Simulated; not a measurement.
# CH₂BClSi with the probe Ag+: a probe moved round a molecule

Aim: map the energy of CH₂BClSi (SMILES [SiH]#CBCl) with the probe Ag+ over two coordinates, and find its wells, ridges and stiffness.

Computed with an electronic-structure code. Level: RKS PBE0-D4/def2-SVP.

**1. The starting structure**

SMILES `[SiH]#CBCl`, 6 atoms, charge 0, spin multiplicity 1.

Atoms are counted from 1 here; the program's logs count them from 0.

Bond lengths: Si1–C2 1.701 Å, Si1–H5 1.515 Å, C2–B3 1.480 Å, B3–Cl4 1.771 Å, B3–H6 1.221 Å. Angles: C2–Si1–H5 109.6°, Si1–C2–B3 164.1°, C2–B3–Cl4 123.8°, C2–B3–H6 117.9°, Cl4–B3–H6 118.3°.

Geometry (Å):

```mol
CH2BClSi
  3D, bonds by distance, orders not assigned

  6  5  0  0  0  0  0  0  0  0999 V2000
   -1.3117    0.8150   -1.2625 Si  0  0
   -0.1711    0.1981   -0.1614 C   0  0
    0.6841   -0.6965    0.6500 B   0  0
    0.6559   -2.4628    0.5294 Cl  0  0
   -1.3172    2.3281   -1.1958 H   0  0
    1.4600   -0.1819    1.4402 H   0  0
  1  2  8  0
  1  5  8  0
  2  3  8  0
  3  4  8  0
  3  6  8  0
M  END
```

This geometry comes from a loose relaxation at PBE in a small basis, which is not shown.

**2. Relaxing the molecule**

Input file input.yaml:

```yaml
crystal:
  periodic: [false, false, false]
  atoms:
    - { symbol: Si, position_ang: [-1.311683, 0.815026, -1.262524] }
    - { symbol: C, position_ang: [-0.171144, 0.198076, -0.161412] }
    - { symbol: B, position_ang: [0.684138, -0.696477, 0.650048] }
    - { symbol: Cl, position_ang: [0.655898, -2.46283, 0.529446] }
    - { symbol: H, position_ang: [-1.317183, 2.328092, -1.195777] }
    - { symbol: H, position_ang: [1.459973, -0.181887, 1.440208] }
basis:
  gaussian: { orbitals: def2-SVP }
hamiltonian:
  xc: pbe0
  dispersion: d4
output:
  forces: true
relax:
  f_tol: 0.003
  max_steps: 120
```

On the command line:

```bash
> dft run input.yaml --threads 1 --pin off --max-ram 2560MiB --backend cpu --events-out ev --progress --plain --runs-dir out
```

Output, shortened:

```text
Warning: RAYON_NUM_THREADS=1 ignored (pool sized by the plan → 1); use --threads N
[...]
Functional definition: PBE0
[...]
782 factors; integrals over basis functions are off by at most 2.9e-4 eV
[...]
mean field -22126.12352604 eV, -813.1200419568 hartree, gradient 7.8e-5 eV, S^2 0.000000; 0 other end points of the search recorded, 0 dependent functions left out
[...]
reference -22126.12354937 eV, -813.1200428140 hartree; 22, 22 occupied and 52, 52 virtual orbitals, 782 factors
relax step   1: F+E_penalty+E_count = -22126.24678981 eV  Δ(F+E_penalty+E_count) = +0.000e0 eV  max|allowed force component| = 2.615e-1 eV/Å  Δτ_max = 0.0000 Å  (29 SCF iters, accepted)
[...]
relax step   4: F+E_penalty+E_count = -22126.25205573 eV  Δ(F+E_penalty+E_count) = +2.017e-3 eV  max|allowed force component| = 1.514e-1 eV/Å  Δτ_max = 0.0345 Å  (33 SCF iters, rejected (line search))
[...]
relax step   7: F+E_penalty+E_count = -22126.25595764 eV  Δ(F+E_penalty+E_count) = -1.805e-4 eV  max|allowed force component| = 1.912e-2 eV/Å  Δτ_max = 0.0160 Å  (27 SCF iters, accepted)
[...]
relax step  10: F+E_penalty+E_count = -22126.25611575 eV  Δ(F+E_penalty+E_count) = -1.482e-5 eV  max|allowed force component| = 4.262e-3 eV/Å  Δτ_max = 0.0074 Å  (26 SCF iters, accepted)
[...]
relax step  11: F+E_penalty+E_count = -22126.25610034 eV  Δ(F+E_penalty+E_count) = +1.541e-5 eV  max|allowed force component| = 7.065e-3 eV/Å  Δτ_max = 0.0048 Å  (26 SCF iters, rejected (line search))
[...]
relax step  12: F+E_penalty+E_count = -22126.25611833 eV  Δ(F+E_penalty+E_count) = -2.582e-6 eV  max|allowed force component| = 2.563e-4 eV/Å  Δτ_max = 0.0009 Å  (24 SCF iters, accepted)
782 factors; integrals over basis functions are off by at most 2.8e-4 eV
[...]
mean field -22126.13230353 eV, -813.1203645234 hartree, gradient 3.4e-5 eV, S^2 0.000000; 1 other end points of the search recorded, 0 dependent functions left out
[...]
reference -22126.13232663 eV, -813.1203653726 hartree; 22, 22 occupied and 52, 52 virtual orbitals, 782 factors
Total energy: -22126.25614144 eV, -813.1249154829 hartree
Atom 0 at    -1.333939     0.796715    -1.289536 Å, force    -0.000128     0.000178    -0.000094 eV/Å
Atom 1 at    -0.201946     0.168450    -0.192846 Å, force     0.000254    -0.000232     0.000256 eV/Å
Atom 2 at     0.674125    -0.680051     0.637368 Å, force    -0.000210     0.000169    -0.000100 eV/Å
Atom 3 at     0.664978    -2.437299     0.537919 Å, force     0.000104     0.000011     0.000043 eV/Å
Atom 4 at    -1.228441     2.287978    -1.107489 Å, force     0.000014    -0.000044    -0.000035 eV/Å
Atom 5 at     1.425223    -0.135793     1.414572 Å, force    -0.000034    -0.000082    -0.000072 eV/Å
Dipole moment:    -0.192946     0.368068    -0.173505 e Å
```

Wall time 60 s (1 thread of Arm Neoverse N1, shared host); peak memory 0.16 GiB.

Along the way: (the energy doesn't fall at every step)

```
step  energy from step 1 (eV)  largest force component (eV/Å)
   1                   0.0000                          0.2615
   2                  -0.0059                          0.1347
   3                  -0.0073                          0.0870
   4                  -0.0053                          0.1514
   5                  -0.0083                          0.0299
   6                  -0.0090                          0.0192
   7                  -0.0092                          0.0191
   8                  -0.0093                          0.0164
   9                  -0.0093                          0.0053
  10                  -0.0093                          0.0043
  11                  -0.0093                          0.0071
  12                  -0.0093                          0.0003
```

Close pairs (by a distance rule), those that changed most:

```
  bond  before (Å)  after (Å)  change (Å)
 B3–H6       1.221      1.210      -0.011
B3–Cl4       1.771      1.760      -0.011
Si1–H5       1.515      1.506      -0.009
 C2–B3       1.480      1.475      -0.005
Si1–C2       1.701      1.697      -0.004
```

**3. The part Ag+ alone, at the geometry typed**

Input file input.yaml:

```yaml
crystal:
  periodic: [false, false, false]
  atoms:
    - { symbol: Ag, position_ang: [0.0, 0.0, 0.0] }
total_charge: 1
basis:
  gaussian: { orbitals: def2-SVP }
hamiltonian:
  xc: pbe0
```

On the command line:

```bash
> dft run input.yaml --threads 1 --pin off --max-ram 2560MiB --backend cpu --events-out ev --progress --plain --runs-dir out
```

Output:

```text
Warning: RAYON_NUM_THREADS=1 ignored (pool sized by the plan → 1); use --threads N
Engine: dft, aarch64-unknown-linux-gnu
Functional definition: PBE0
  parameter a = 0.25
  parameter kappa = 0.804
  parameter beta = 0.06672455060314922
  exchange = (1 - a)*pbe_x(kappa = kappa, mu = beta*pi^2/3) + a*exact_x
  correlation = pbe_c(beta = beta)
225 factors; integrals over basis functions are off by at most 2.4e-4 eV
mean field evaluation 1: about -3984.4863 eV, gradient 4.9e1 eV
mean field evaluation 2: about -3983.0975 eV, gradient 6.4e1 eV
mean field evaluation 4: about -3990.5159 eV, gradient 2.7e-1 eV
mean field evaluation 8: about -3990.5161 eV, gradient 3.8e-4 eV
mean field -3990.51614238 eV, -146.6487633636 hartree, gradient 1.6e-5 eV, S^2 0.000000; 0 other end points of the search recorded, 0 dependent functions left out
reference -3990.51615187 eV, -146.6487637122 hartree; 9, 9 occupied and 22, 22 virtual orbitals, 225 factors
Total energy: -3990.51615187 eV, -146.6487637122 hartree
```

Run time: 0.68 s. Hardware: 1 thread of Arm Neoverse N1, shared host; peak memory 0.069 GiB.

**4. The grid**

The probe is moved over a plane parallel to the molecule's main plane, 2.30 Å above it (x and y are the axes of that plane, centred on the molecule).

- x of the probe's Ag atom: 19 values from −4.59 to 4.59 Å
- y of the probe's Ag atom: 13 values from −3.06 to 3.06 Å

Nothing else is relaxed (molecule and probe rigid). Energies count from molecule and probe far apart, each relaxed in its own basis (no counterpoise correction). Points are written as (first, second).

The probe Ag+ moves over a plane: parallel to the molecule's main plane, 2.30 Å above it. The molecule is turned into the frame of its main axes, as the inputs below show.

Of the runs on the grid, 3 are shown in the steps below; the others differ only in the two coordinates.

**5. Grid point (0.51 Å, 0.00 Å)**

Input file input.yaml:

```yaml
crystal:
  periodic: [false, false, false]
  atoms:
    - { symbol: Si, position_ang: [2.176285, -0.408324, -9.0e-06] }
    - { symbol: C, position_ang: [0.650998, 0.33488, 2.1e-05] }
    - { symbol: B, position_ang: [-0.788883, 0.656521, -1.4e-05] }
    - { symbol: Cl, position_ang: [-2.0384, -0.583076, 2.0e-06] }
    - { symbol: H, position_ang: [3.143737, 0.745873, -0.000145] }
    - { symbol: H, position_ang: [-1.112822, 1.822486, -9.2e-05] }
    - { symbol: Ag, position_ang: [0.51, 0.0, 2.3] }
total_charge: 1
basis:
  gaussian: { orbitals: def2-SVP }
hamiltonian:
  xc: pbe0
  dispersion: d4
output:
  forces: true
```

On the command line:

```bash
> dft run input.yaml --threads 1 --pin off --max-ram 2560MiB --backend cpu --events-out ev --progress --plain --runs-dir out
```

Output, shortened:

```text
Warning: RAYON_NUM_THREADS=1 ignored (pool sized by the plan → 1); use --threads N
[...]
Functional definition: PBE0
[...]
1045 factors; integrals over basis functions are off by at most 1.2e-3 eV
[...]
mean field -26118.47337214 eV, -959.8361926890 hartree, gradient 3.7e-5 eV, S^2 0.000000; 0 other end points of the search recorded, 0 dependent functions left out
[...]
reference -26118.47341170 eV, -959.8361941430 hartree; 31, 31 occupied and 74, 74 virtual orbitals, 1045 factors
Total energy: -26118.68600929 eV, -959.8440069601 hartree
Atom 0 at     2.176285    -0.408324    -0.000009 Å, force     0.670043    -0.097839    -0.135175 eV/Å
Atom 1 at     0.650998     0.334880     0.000021 Å, force     0.224675     0.042199     0.839422 eV/Å
Atom 2 at    -0.788883     0.656521    -0.000014 Å, force    -1.353278     0.003211    -0.365740 eV/Å
Atom 3 at    -2.038400    -0.583076     0.000002 Å, force     0.279267     0.215951     0.105937 eV/Å
Atom 4 at     3.143737     0.745873    -0.000145 Å, force     0.065879    -0.154200     0.002557 eV/Å
Atom 5 at    -1.112822     1.822486    -0.000092 Å, force     0.061717    -0.018282    -0.008608 eV/Å
Atom 6 at     0.510000     0.000000     2.300000 Å, force     0.051696     0.008961    -0.438392 eV/Å
Dipole moment:     0.835186     0.083525     0.220526 e Å
```

Run time: 11 s. Hardware: 1 thread of Arm Neoverse N1, shared host; peak memory 0.22 GiB.

On the map this point reads −185 kJ/mol.

**6. Grid point (3.06 Å, 0.51 Å)**

Edit input.yaml of step 5 so:

```diff
@@ -9,3 +9,3 @@
     - { symbol: H, position_ang: [-1.112822, 1.822486, -9.2e-05] }
-    - { symbol: Ag, position_ang: [0.51, 0.0, 2.3] }
+    - { symbol: Ag, position_ang: [3.06, 0.51, 2.3] }
 total_charge: 1
```

On the command line:

```bash
> dft run input.yaml --threads 1 --pin off --max-ram 2560MiB --backend cpu --events-out ev --progress --plain --runs-dir out
```

Output, shortened:

```text
Warning: RAYON_NUM_THREADS=1 ignored (pool sized by the plan → 1); use --threads N
[...]
Functional definition: PBE0
[...]
1045 factors; integrals over basis functions are off by at most 1.2e-3 eV
[...]
mean field -26117.51010647 eV, -959.8007933285 hartree, gradient 6.1e-5 eV, S^2 0.000000; 0 other end points of the search recorded, 0 dependent functions left out
[...]
reference -26117.51014759 eV, -959.8007948396 hartree; 31, 31 occupied and 74, 74 virtual orbitals, 1045 factors
Total energy: -26117.69169268 eV, -959.8074664987 hartree
Atom 0 at     2.176285    -0.408324    -0.000009 Å, force    -0.014305    -0.700360    -0.073092 eV/Å
Atom 1 at     0.650998     0.334880     0.000021 Å, force     1.056827     0.077628     0.477898 eV/Å
Atom 2 at    -0.788883     0.656521    -0.000014 Å, force    -1.608841    -0.240148    -0.161293 eV/Å
Atom 3 at    -2.038400    -0.583076     0.000002 Å, force     0.587404     0.445257     0.055452 eV/Å
Atom 4 at     3.143737     0.745873    -0.000145 Å, force     0.183998     0.475808    -0.072055 eV/Å
Atom 5 at    -1.112822     1.822486    -0.000092 Å, force     0.103845    -0.000959    -0.010566 eV/Å
Atom 6 at     3.060000     0.510000     2.300000 Å, force    -0.308928    -0.057227    -0.216344 eV/Å
Dipole moment:     0.937890     0.266547     0.343905 e Å
```

Wall time 12 s (1 thread of Arm Neoverse N1, shared host); peak memory 0.22 GiB.

On the map this point reads −89 kJ/mol.

**7. Grid point (−3.57 Å, 2.55 Å)**

Edit input.yaml of step 6 so:

```diff
@@ -9,3 +9,3 @@
     - { symbol: H, position_ang: [-1.112822, 1.822486, -9.2e-05] }
-    - { symbol: Ag, position_ang: [3.06, 0.51, 2.3] }
+    - { symbol: Ag, position_ang: [-3.57, 2.55, 2.3] }
 total_charge: 1
```

On the command line:

```bash
> dft run input.yaml --threads 1 --pin off --max-ram 2560MiB --backend cpu --events-out ev --progress --plain --runs-dir out
```

Output, shortened:

```text
Warning: RAYON_NUM_THREADS=1 ignored (pool sized by the plan → 1); use --threads N
[...]
Functional definition: PBE0
[...]
1045 factors; integrals over basis functions are off by at most 1.2e-3 eV
[...]
mean field -26117.03332120 eV, -959.7832717931 hartree, gradient 1.8e-5 eV, S^2 0.000000; 4 other end points of the search recorded, 0 dependent functions left out
[...]
reference -26117.03336724 eV, -959.7832734852 hartree; 31, 31 occupied and 74, 74 virtual orbitals, 1045 factors
Total energy: -26117.19219393 eV, -959.7891102583 hartree
Atom 0 at     2.176285    -0.408324    -0.000009 Å, force    -0.040059     0.163049    -0.032382 eV/Å
Atom 1 at     0.650998     0.334880     0.000021 Å, force    -0.254986     0.093333     0.050708 eV/Å
Atom 2 at    -0.788883     0.656521    -0.000014 Å, force     0.545543    -0.183553    -0.058017 eV/Å
Atom 3 at    -2.038400    -0.583076     0.000002 Å, force    -0.317371     0.049469     0.168936 eV/Å
Atom 4 at     3.143737     0.745873    -0.000145 Å, force     0.042037    -0.110507     0.003018 eV/Å
Atom 5 at    -1.112822     1.822486    -0.000092 Å, force    -0.130818     0.207465     0.086435 eV/Å
Atom 6 at    -3.570000     2.550000     2.300000 Å, force     0.155653    -0.219256    -0.218697 eV/Å
Dipole moment:    -0.603555     1.024149     0.881836 e Å
```

Run time: 19 s. Hardware: 1 thread of Arm Neoverse N1, shared host; peak memory 0.21 GiB.

Energy on the map's scale: −41 kJ/mol.

**8. Energy over the grid**

247 points were computed. Energies in kJ/mol, from molecule and probe far apart, each relaxed in its own basis (no counterpoise correction); the table lists every other line.

```csv
"y of the probe's Ag atom (Å) ↓, x of the probe's Ag atom (Å) →",−4.59,−3.57,−2.55,−1.53,−0.51,0.51,1.53,2.55,3.57,4.59
3.06,−23,−31,−47,−65,−70,−64,−54,−39,−23,−9
2.55,−28,−41,−61,−85,−95,−92,−79,−57,−33,−14
2.04,−36,−53,−78,−104,−120,−124,−109,−77,−46,−19
1.53,−45,−70,−96,−118,−137,−153,−137,−96,−58,−24
1.02,−55,−89,−114,−127,−149,−173,−155,−105,−66,−29
0.51,−64,−106,−125,−131,−157,−182,−159,−105,−72,−34
0.00,−70,−117,−126,−127,−161,−185,−154,−101,−80,−39
−0.51,−71,−119,−122,−122,−158,−180,−152,−107,−90,−45
−1.02,−67,−114,−125,−126,−148,−166,−156,−125,−98,−49
−1.53,−60,−102,−126,−129,−132,−145,−152,−136,−99,−49
−2.04,−50,−84,−113,−118,−111,−120,−135,−127,−90,−44
−2.55,−41,−66,−90,−96,−87,−93,−108,−104,−73,−37
−3.06,−33,−49,−66,−71,−65,−69,−80,−77,−54,−28
```

On the same grid, largest force on an atom (eV/Å):

```tsv
y of the probe's Ag atom (Å) ↓, x of the probe's Ag atom (Å) →	−4.59	−3.57	−2.55	−1.53	−0.51	0.51	1.53	2.55	3.57	4.59
3.06	0.31	0.48	0.78	1.06	0.95	0.79	0.86	0.82	0.70	0.59
2.55	0.41	0.58	0.80	1.11	0.99	0.88	1.04	1.00	0.83	0.67
2.04	0.55	0.75	0.80	1.02	0.94	1.06	1.27	1.21	0.99	0.77
1.53	0.71	1.01	0.98	0.88	1.00	1.19	1.52	1.46	1.17	0.88
1.02	0.87	1.29	1.40	0.92	1.02	1.31	1.75	1.69	1.33	0.98
0.51	1.00	1.54	1.82	1.32	0.95	1.42	1.90	1.83	1.41	1.02
0.00	1.10	1.72	2.13	1.69	0.88	1.40	1.91	1.80	1.38	1.00
−0.51	1.16	1.80	2.26	1.95	0.85	1.29	1.77	1.61	1.25	0.93
−1.02	1.16	1.79	2.24	1.95	0.77	1.11	1.51	1.34	1.14	0.90
−1.53	1.09	1.68	2.09	1.86	0.82	0.98	1.20	1.11	1.32	0.96
−2.04	0.96	1.52	1.84	1.64	0.85	0.95	0.93	1.28	1.36	0.90
−2.55	0.82	1.26	1.52	1.36	0.74	0.80	0.96	1.18	1.15	0.78
−3.06	0.66	0.97	1.20	1.08	0.58	0.63	0.78	0.91	0.89	0.62
```

Energy (kJ/mol) at eleven even steps along the easiest path on the interpolated surface, from (0.51 Å, 0.00 Å): −185, −182, −166, −146, −135, −129, −127, −126, −128, −129, −130.

**9. What came out**

| quantity | value |
| --- | --- |
| lowest point | (0.51 Å, 0.00 Å) [nearest 1 C at 2.33 Å], −185 kJ/mol |
| highest computed point | (4.59 Å, 3.06 Å), 175 kJ/mol above the lowest |
| largest force on an atom (eV/Å) | 0.31 at (−4.59 Å, 3.06 Å) to 2.26 at (−2.55 Å, −0.51 Å); 1.40 at the lowest point |
| time for the whole task | 51 min on 1 thread, shared host |

**Reading.** The lowest computed point is at (0.51 Å, 0.00 Å) [nearest 1 C at 2.33 Å], −185 kJ/mol from molecule and probe far apart, each relaxed in its own basis (no counterpoise correction). The grid is coarse, so the lowest point of the scanned range may lie between grid points; coordinates that were held can hide deeper minima. A higher local minimum lies near (−3.06 Å, −0.51 Å) [nearest 1 Cl at 2.52 Å] (55 kJ/mol above the lowest at that grid point). The highest computed point, (4.59 Å, 3.06 Å) [nearest 1 H at 3.57 Å], lies 175 kJ/mol above the lowest. On the interpolated surface the easiest way out of the lowest well to the well at (−3.06 Å, −0.51 Å) [nearest 1 Cl at 2.52 Å] passes a barrier of about 59 kJ/mol. Near the minimum the curvatures are about 0.22 and 0.59 eV/Å² along the soft and the stiff direction. No counterpoise correction was made, so wells between separate parts tend to come out somewhat too deep.
